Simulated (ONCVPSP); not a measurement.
# Pseudopotential generation for tungsten: ONCV, PBE

Task: generate the file, and judge it by its errors in other configurations, its logarithmic derivatives, its ghosts and its cutoff.

Method: ONCVPSP 4.0.1.1 (patched build), PBE, scalar-relativistic.

## Step 1: Starting point

The settings as typed:

```json
{
 "element": "tungsten (W, Z = 74)",
 "type": "optimised norm-conserving Vanderbilt (ONCV)",
 "frozen core": "[Kr] 4d10 4f14",
 "valence charge": "14",
 "reference configuration": "5s2 5p6 5d4 6s2",
 "partial waves": "5s+6s: rc 2.05 bohr, ncon 4, nbas 8, qcut 7.4 1/bohr, 2 projectors; 5p: rc 1.40 bohr, ncon 5, nbas 9, qcut 4.8 1/bohr, 3 projectors, debl 3.5 Ha; 5d: rc 2.30 bohr, ncon 4, nbas 8, qcut 6.5 1/bohr, 1 projector",
 "local potential": "polynomial inside 1.15 bohr (lpopt 2, dvloc0 4 Ha)",
 "core correction": "not asked for"
}
```

The outer shells as boxes (Hund's rule for the drawing; the calculation is spin-unpolarised):

```
[Kr] core
4d [↑↓][↑↓][↑↓][↑↓][↑↓]
4f [↑↓][↑↓][↑↓][↑↓][↑↓][↑↓][↑↓]
5s [↑↓]
5p [↑↓][↑↓][↑↓]
5d [↑ ][↑ ][↑ ][↑ ][  ]
6s [↑↓]
```

The nodes and maxima of the atom's own shells, from an earlier all-electron run, set the scale for the radii.

All-electron outer shells of the reference configuration (PBE, scalar-relativistic, ld1.x):

```tsv
shell	level (eV)	outermost node (bohr)	outermost maximum (bohr)
5s	-79.07	0.53	0.96
5p	-43.20	0.57	1.09
4f	-33.21	–	0.43
6s	-5.71	1.28	2.67
5d	-4.48	0.63	1.49
6p	-1.36	1.54	3.75
```

## Step 2: Generating the potential

Contents of W.dat:

```
# ATOM AND REFERENCE CONFIGURATION
# atsym  z   nc   nv     iexc    psfile
  W 74.00   10    4        4      upf
#
#   n    l    f
    1    0    2.00
    2    0    2.00
    2    1    6.00
    3    0    2.00
    3    1    6.00
    3    2   10.00
    4    0    2.00
    4    1    6.00
    4    2   10.00
    4    3   14.00
    5    0    2.00
    5    1    6.00
    5    2    4.00
    6    0    2.00
#
# PSEUDOPOTENTIAL AND OPTIMIZATION
# lmax
    2
#
#   l,   rc,      ep,       ncon, nbas, qcut
    0    2.05    0.00    4    8    7.40
    1    1.40    0.00    5    9    4.80
    2    2.30    0.00    4    8    6.50
#
# LOCAL POTENTIAL
# lloc, lpopt,  rc(5),   dvloc0
    4    2    1.15    4.00
#
# VANDERBILT-KLEINMAN-BYLANDER PROJECTORs
# l, nproj, debl
    0    2    2.90
    1    3    3.50
    2    1    2.40
#
# MODEL CORE CHARGE
# icmod, fcfact, rcfact
    0    0.00    0.00
#
# LOG DERIVATIVE ANALYSIS
# epsh1, epsh2, depsh
   -4.00    5.00    0.02
#
# OUTPUT GRID
# rlmax, drl
    6.00    0.01
#
# TEST CONFIGURATIONS
# ncnf
    4
# nvcnf
#   n    l    f
    4
    5    0    2.00
    5    1    6.00
    5    2    4.00
    6    0    1.00
#
    4
    5    0    2.00
    5    1    6.00
    5    2    4.00
    6    0    0.00
#
    4
    5    0    2.00
    5    1    6.00
    5    2    3.00
    6    0    0.00
#
    5
    5    0    2.00
    5    1    6.00
    5    2    4.00
    6    0    0.00
    6    1    2.00
#
```

Run with:

```bash
$ oncvpsp.x < W.dat > W.out
```

Output in W.out (without the consistency checks and plot data):

```text
ONCVPSP  (Optimized Norm-Conservinng Vanderbilt PSeudopotential)
scalar-relativistic version 4.0.1.1, modified

#   n    l    f        energy (Ha)
    1    0    2.00    -2.5540165E+03
    2    0    2.00    -4.4081250E+02
    2    1    6.00    -3.8546869E+02
    3    0    2.00    -1.0152223E+02
    3    1    6.00    -8.5135760E+01
    3    2   10.00    -6.6302367E+01
    4    0    2.00    -2.0944040E+01
    4    1    6.00    -1.5570103E+01
    4    2   10.00    -8.7621447E+00
    4    3   14.00    -1.2203271E+00
    5    0    2.00    -2.9058909E+00
    5    1    6.00    -1.5876493E+00
    5    2    4.00    -1.6464925E-01
    6    0    2.00    -2.0995059E-01

Reference configufation results
  iterations    36
  all-electron total energy (Ha)   -1.61425134D+04

Begin loop to  construct optimized pseudo wave functions
and semi-local pseudopoentials for all angular momenta

Calculating optimized projector #   1

 for l=   0

    Fraction of norm inside rc  0.988346
    Optimizing pswf for qcut=   7.40 a_B^-1,  ecut=  27.37 Ha
    Residual kinetic energy error=  1.87D-08 Ha

    Energy error per electron        Cutoff
         Ha          eV             Ha
         0.01000     0.27211        9.01
         0.00100     0.02721       14.75
         0.00010     0.00272       18.43
         0.00001     0.00027       21.22

Calculating optimized projector #   2

 for l=   0

    Fraction of norm inside rc  0.138281
    Optimizing pswf for qcut=   7.40 a_B^-1,  ecut=  27.37 Ha
    Residual kinetic energy error=  6.81D-08 Ha

    Energy error per electron        Cutoff
         Ha          eV             Ha
         0.01000     0.27211        5.22
         0.00100     0.02721       14.63
         0.00010     0.00272       18.93
         0.00001     0.00027       22.06

   Wellstate for l =  1  n =  7
     eigenvalue =   1.9124
     asymptotic potential =   2.4124
     half-point radius =  3.3883

   Wellstate for l =  1  n =  8
     eigenvalue =   5.4124
     asymptotic potential =   5.9124
     half-point radius =  2.9373

Calculating optimized projector #   1

 for l=   1

    Fraction of norm inside rc  0.683043
    Optimizing pswf for qcut=   4.80 a_B^-1,  ecut=  11.51 Ha
    Residual kinetic energy error=  2.17D-02 Ha

    Energy error per electron        Cutoff
         Ha          eV             Ha
         0.01000     0.27211       30.21
         0.00100     0.02721      116.02
         0.00010     0.00272      135.62
         0.00001     0.00027      148.92

Calculating optimized projector #   2

 for l=   1

    Fraction of norm inside rc  0.060118
    Optimizing pswf for qcut=   4.80 a_B^-1,  ecut=  11.51 Ha
    Residual kinetic energy error=  8.19D-03 Ha

    Energy error per electron        Cutoff
         Ha          eV             Ha
         0.01000     0.27211        9.67
         0.00100     0.02721       37.08
         0.00010     0.00272       95.84
         0.00001     0.00027      156.82

Calculating optimized projector #   3

 for l=   1

    Fraction of norm inside rc  0.057919
    Optimizing pswf for qcut=   4.80 a_B^-1,  ecut=  11.51 Ha
    Residual kinetic energy error=  2.77D-02 Ha

    Energy error per electron        Cutoff
         Ha          eV             Ha
         0.01000     0.27211       19.27
         0.00100     0.02721       44.95
         0.00010     0.00272      117.25
         0.00001     0.00027      192.22

Calculating optimized projector #   1

 for l=   2

    Fraction of norm inside rc  0.679062
    Optimizing pswf for qcut=   6.49 a_B^-1,  ecut=  21.09 Ha
    Residual kinetic energy error=  3.85D-07 Ha

    Energy error per electron        Cutoff
         Ha          eV             Ha
         0.01000     0.27211       10.42
         0.00100     0.02721       13.60
         0.00010     0.00272       16.30
         0.00001     0.00027       18.43

Construct Vanderbilt / Kleinmman-Bylander projectors

B matrix Hermiticity error, ll=   0
   1   2    3.5654E-04

  Orthonormal projector coefficients  5.1096E+00  1.2024E+00

B matrix Hermiticity error, ll=   1
   1   2   -5.2131E-04
   1   3    9.9066E-04
   2   3    2.4380E-04

  Orthonormal projector coefficients  2.0374E+02  8.5224E+00  2.6585E+00

Pseudoatom total energy  -68.107989

Diagnostic tests using Vanderbilt-Kleinman-Bylander pseudopotentials
  1 or more projectors used as specified by nproj input data

   l    rcore       rmatch      e in        delta e   norm test  slope test

   0   2.0609886   2.1235647  -2.9058909   0.0000024   1.0002189   1.0001967
   0   2.0609886   2.1235647  -0.2099506   0.0000011   1.0000290   1.0000217

   1   1.4054158   1.4480872  -1.5876493  -0.0000101   1.0001737   1.0002049
   1   1.4054158   1.4480872   1.9123507   0.0000502   1.0005279   1.0005279
   1   1.4054158   1.4480872   5.4123507   0.0003026   1.0006031   1.0006031

   2   2.3090706   2.3791790  -0.1646492  -0.0000005   0.9999997   1.0000041

 Testing for bound ghosts
   n   l    E NL Schr. Eq   E Basis Diag.   E Cutoff

   1   0       -2.905888       -2.905870     62.59
   2   0       -0.209949       -0.195754     62.59

   2   1       -1.587659       -1.587424    253.13

   3   2       -0.164650       -0.163491     48.42

 Testing for highly-localized positive-energy ghosts
       l    <radius>/rc     E Basis Diag.   E Cutoff

       1        0.415595      324.152410    253.13  WARNING - GHOST(+)

Test configuration 0

   n   l     f        eae           eps        diff
   1   0  2.0000-2554.01648257
   2   0  2.0000 -440.81249975
   2   1  6.0000 -385.46869021
   3   0  2.0000 -101.52222840
   3   1  6.0000  -85.13576036
   3   2 10.0000  -66.30236720
   4   0  2.0000  -20.94403960
   4   1  6.0000  -15.57010256
   4   2 10.0000   -8.76214472
   4   3 14.0000   -1.22032709
   5   0  2.0000   -2.90589091   -2.90588847    2.45D-06
   5   1  6.0000   -1.58764932   -1.58765938   -1.01D-05
   5   2  4.0000   -0.16464925   -0.16464979   -5.45D-07
   6   0  2.0000   -0.20995059   -0.20994947    1.12D-06

    Total energies and differences
      AE_ref= -1.61425134D+04  AE_tst= -1.61425134D+04  dif=  0.00D+00
      PS_ref= -6.81079886D+01  PS_tst= -6.81079886D+01  dif= -1.42D-14
      PSP excitation error=  1.42D-14

Test configuration 1

   n   l     f        eae           eps        diff
   1   0  2.0000-2554.29339267
   2   0  2.0000 -441.08744223
   2   1  6.0000 -385.74369191
   3   0  2.0000 -101.79738334
   3   1  6.0000  -85.41091876
   3   2 10.0000  -66.57739252
   4   0  2.0000  -21.21929772
   4   1  6.0000  -15.84531711
   4   2 10.0000   -9.03722917
   4   3 14.0000   -1.49534176
   5   0  2.0000   -3.18114191   -3.18224333   -1.10D-03
   5   1  6.0000   -1.86379527   -1.86410481   -3.10D-04
   5   2  4.0000   -0.43098130   -0.43088049    1.01D-04
   6   0  1.0000   -0.44766545   -0.44762936    3.61D-05

    Total energies and differences
      AE_ref= -1.61425134D+04  AE_tst= -1.61421869D+04  dif=  3.26D-01
      PS_ref= -6.81079886D+01  PS_tst= -6.77814170D+01  dif=  3.27D-01
      PSP excitation error= -1.10D-04

Test configuration 2

   n   l     f        eae           eps        diff
   1   0  2.0000-2554.61257383
   2   0  2.0000 -441.40399517
   2   1  6.0000 -386.06033646
   3   0  2.0000 -102.11383988
   3   1  6.0000  -85.72738216
   3   2 10.0000  -66.89373317
   4   0  2.0000  -21.53583630
   4   1  6.0000  -16.16181158
   4   2 10.0000   -9.35356450
   4   3 14.0000   -1.81143461
   5   0  2.0000   -3.49679521   -3.49967820   -2.88D-03
   5   1  6.0000   -2.17922323   -2.18007330   -8.50D-04
   5   2  4.0000   -0.73062511   -0.73027720    3.48D-04

    Total energies and differences
      AE_ref= -1.61425134D+04  AE_tst= -1.61416107D+04  dif=  9.03D-01
      PS_ref= -6.81079886D+01  PS_tst= -6.72051386D+01  dif=  9.03D-01
      PSP excitation error= -1.64D-04

Test configuration 3

   n   l     f        eae           eps        diff
   1   0  2.0000-2555.09139038
   2   0  2.0000 -441.88462466
   2   1  6.0000 -386.54100199
   3   0  2.0000 -102.59157382
   3   1  6.0000  -86.20512918
   3   2 10.0000  -67.37199265
   4   0  2.0000  -22.01305344
   4   1  6.0000  -16.63916079
   4   2 10.0000   -9.83111873
   4   3 14.0000   -2.28795387
   5   0  2.0000   -3.96754052   -3.97270353   -5.16D-03
   5   1  6.0000   -2.63955155   -2.64189316   -2.34D-03
   5   2  3.0000   -1.14320517   -1.14309055    1.15D-04

    Total energies and differences
      AE_ref= -1.61425134D+04  AE_tst= -1.61406779D+04  dif=  1.84D+00
      PS_ref= -6.81079886D+01  PS_tst= -6.62724849D+01  dif=  1.84D+00
      PSP excitation error= -3.88D-05

Test configuration 4

   n   l     f        eae           eps        diff
   1   0  2.0000-2554.12999045
   2   0  2.0000 -440.92412088
   2   1  6.0000 -385.58027173
   3   0  2.0000 -101.63435838
   3   1  6.0000  -85.24788010
   3   2 10.0000  -66.41435067
   4   0  2.0000  -21.05643923
   4   1  6.0000  -15.68244262
   4   2 10.0000   -8.87432693
   4   3 14.0000   -1.33243451
   5   0  2.0000   -3.01844930   -3.02057263   -2.12D-03
   5   1  6.0000   -1.70025540   -1.70104895   -7.94D-04
   5   2  4.0000   -0.26252537   -0.26234005    1.85D-04
   6   1  2.0000   -0.10078846   -0.10080336   -1.49D-05

    Total energies and differences
      AE_ref= -1.61425134D+04  AE_tst= -1.61421731D+04  dif=  3.40D-01
      PS_ref= -6.81079886D+01  PS_tst= -6.77676100D+01  dif=  3.40D-01
      PSP excitation error= -8.48D-05
```

It took 4.2 s on 1 thread of Intel Xeon 6975P-C, shared host.

All-electron and pseudo partial waves u(r) = r·R(r), from the program's wave files:

| r (bohr) | 5s AE | 5s PS |
| --- | --- | --- |
| 0.115 | 0.2876 | 0.1786 |
| 0.230 | -0.0296 | 0.3546 |
| 0.345 | -0.6171 | 0.5238 |
| 0.460 | -0.3567 | 0.6799 |
| 0.575 | 0.2276 | 0.8144 |
| 0.690 | 0.7285 | 0.9183 |
| 0.805 | 1.0283 | 0.9838 |
| 0.920 | 1.1453 | 1.0069 |
| 1.035 | 1.1339 | 0.9878 |
| 1.150 | 1.0465 | 0.9315 |
| 1.265 | 0.9224 | 0.8471 |
| 1.380 | 0.7874 | 0.7452 |
| 1.495 | 0.6568 | 0.6366 |
| 1.610 | 0.5385 | 0.5306 |
| 1.725 | 0.4358 | 0.4334 |
| 1.840 | 0.3491 | 0.3486 |
| 1.955 | 0.2774 | 0.2774 |
| 2.070 | 0.2191 | 0.2191 |
| 2.185 | 0.1722 | 0.1721 |
| 2.300 | 0.1347 | 0.1347 |
| 2.415 | 0.1050 | 0.1050 |
| 2.530 | 0.0817 | 0.0817 |
| 2.645 | 0.0633 | 0.0633 |
| 2.760 | 0.0490 | 0.0490 |
| 2.875 | 0.0379 | 0.0379 |
| 2.990 | 0.0292 | 0.0292 |

## Step 3: The configuration tests of the same run

Energies count from the reference configuration 5s2 5p6 5d4 6s2; the error is all-electron less pseudo.

```csv
valence configuration,charge,ΔE all-electron (eV),error AE − PS (meV)
5s2 5p6 5d4 6s1,+1,8.883,-3.0
5s2 5p6 5d4 6s0,+2,24.563,-4.5
5s2 5p6 5d3 6s0,+3,49.946,-1.1
5s2 5p6 5d4 6s0 6p2,0,9.260,-2.3
```

## Step 4: Scattering by logarithmic derivatives

Taken from the files of the generation run. The phase is arctan(r·R′/R) of the radial function R, unwrapped, with energies in Ha. A pole is an energy at which the radial function vanishes at the test radius. The pseudo phase is shifted by a multiple of π to meet the all-electron one at the reference energy. Levels narrower than the energy grid can be missing from the poles. The last column is the largest difference on the grid between −0.5 and +0.5 Ha.

```tsv
channel	radius (bohr)	reference (Ha)	poles AE	poles PS	window around the reference with phases within 0.05 rad (Ha)	largest difference near zero (rad)
s	2.09	-0.21	-2.81, 3.07	-2.81, 3.07	the whole range	0.000
p	1.42	-1.59	0.71	0.71	the whole range	0.000
d	2.34	-0.16	0.35, 4.65	0.35, 4.51	below 1.8	0.000
```

Phases (rad) along the scan:

```
E (Ha)    d AE    d PS    s AE    s PS
 -3.98   1.388   1.388   1.298   1.298
 -3.50   1.372   1.372   1.214   1.214
 -3.02   1.352   1.352  -0.467  -0.467
 -2.54   1.325   1.325  -1.733  -1.733
 -2.06   1.284   1.284  -1.840  -1.840
 -1.58   1.217   1.217  -1.932  -1.932
 -1.10   1.070   1.070  -2.069  -2.069
 -0.62   0.486   0.486  -2.346  -2.346
 -0.14  -1.164  -1.164  -3.032  -3.032
  0.34  -1.568  -1.568  -3.913  -3.913
  0.82  -1.751  -1.752  -4.311  -4.311
  1.30  -1.987  -1.993  -4.483  -4.483
  1.78  -2.735  -2.778  -4.577  -4.577
  2.26  -4.053  -4.085  -4.639  -4.639
  2.74  -4.421  -4.434  -4.685  -4.685
  3.22  -4.553  -4.563  -4.724  -4.724
  3.70  -4.625  -4.634  -4.761  -4.761
  4.18  -4.674  -4.683  -4.800  -4.800
  4.66  -4.713  -4.725  -4.846  -4.848
```

## Step 5: Plane-wave cutoff and ghosts

Read off the output, the cutoffs (Ha) at which the residual kinetic energy of the hardest occupied pseudo-wave falls to 1 and 0.1 mHa per electron: 116 Ha and 136 Ha.

The program's own ghost test: no bound ghost flagged; GHOST(+) flagged for p at 8820.6 eV.

Cutoff (Ha) at which the first wave of each channel reaches a given error (Ha per electron):

```
  error     s      p     d
1.0e-02   9.0   30.2  10.4
3.2e-03  12.5   92.2  12.1
1.0e-03  14.7  116.0  13.6
3.2e-04  16.6  127.4  15.2
1.0e-04  18.4  135.6  16.3
3.2e-05  19.9  142.0  17.5
1.0e-05  21.2  148.9  18.4
```

## Step 6: Outcome

```
                                                quantity                                                         value
  cutoffs for 1 and 0.1 mHa per electron, occupied waves                                             116 Ha and 136 Ha
                                            bound ghosts                                                    none found
                                          GHOST(+) flags  none at low energy (1 near or above the test basis's cutoff)
                            largest test error (AE − PS)                                 -4.5 meV, for 5s2 5p6 5d4 6s0
largest phase difference near zero energy, channels read                                                     0.000 rad
```

**Reading.** By total energies transferability is very good: the largest error is 4.5 meV on 24.6 eV, for 5s2 5p6 5d4 6s0. By its cutoff, 116 Ha for the looser tolerance, it is very hard. At the looser tolerance the 5p wave is the slowest; 5s needs 15 Ha. No bound ghost shows below the valence levels. Near zero energy the phases of the channels with partial waves agree within 0.001 rad. These are tests on the free atom; a crystal test is still owed.
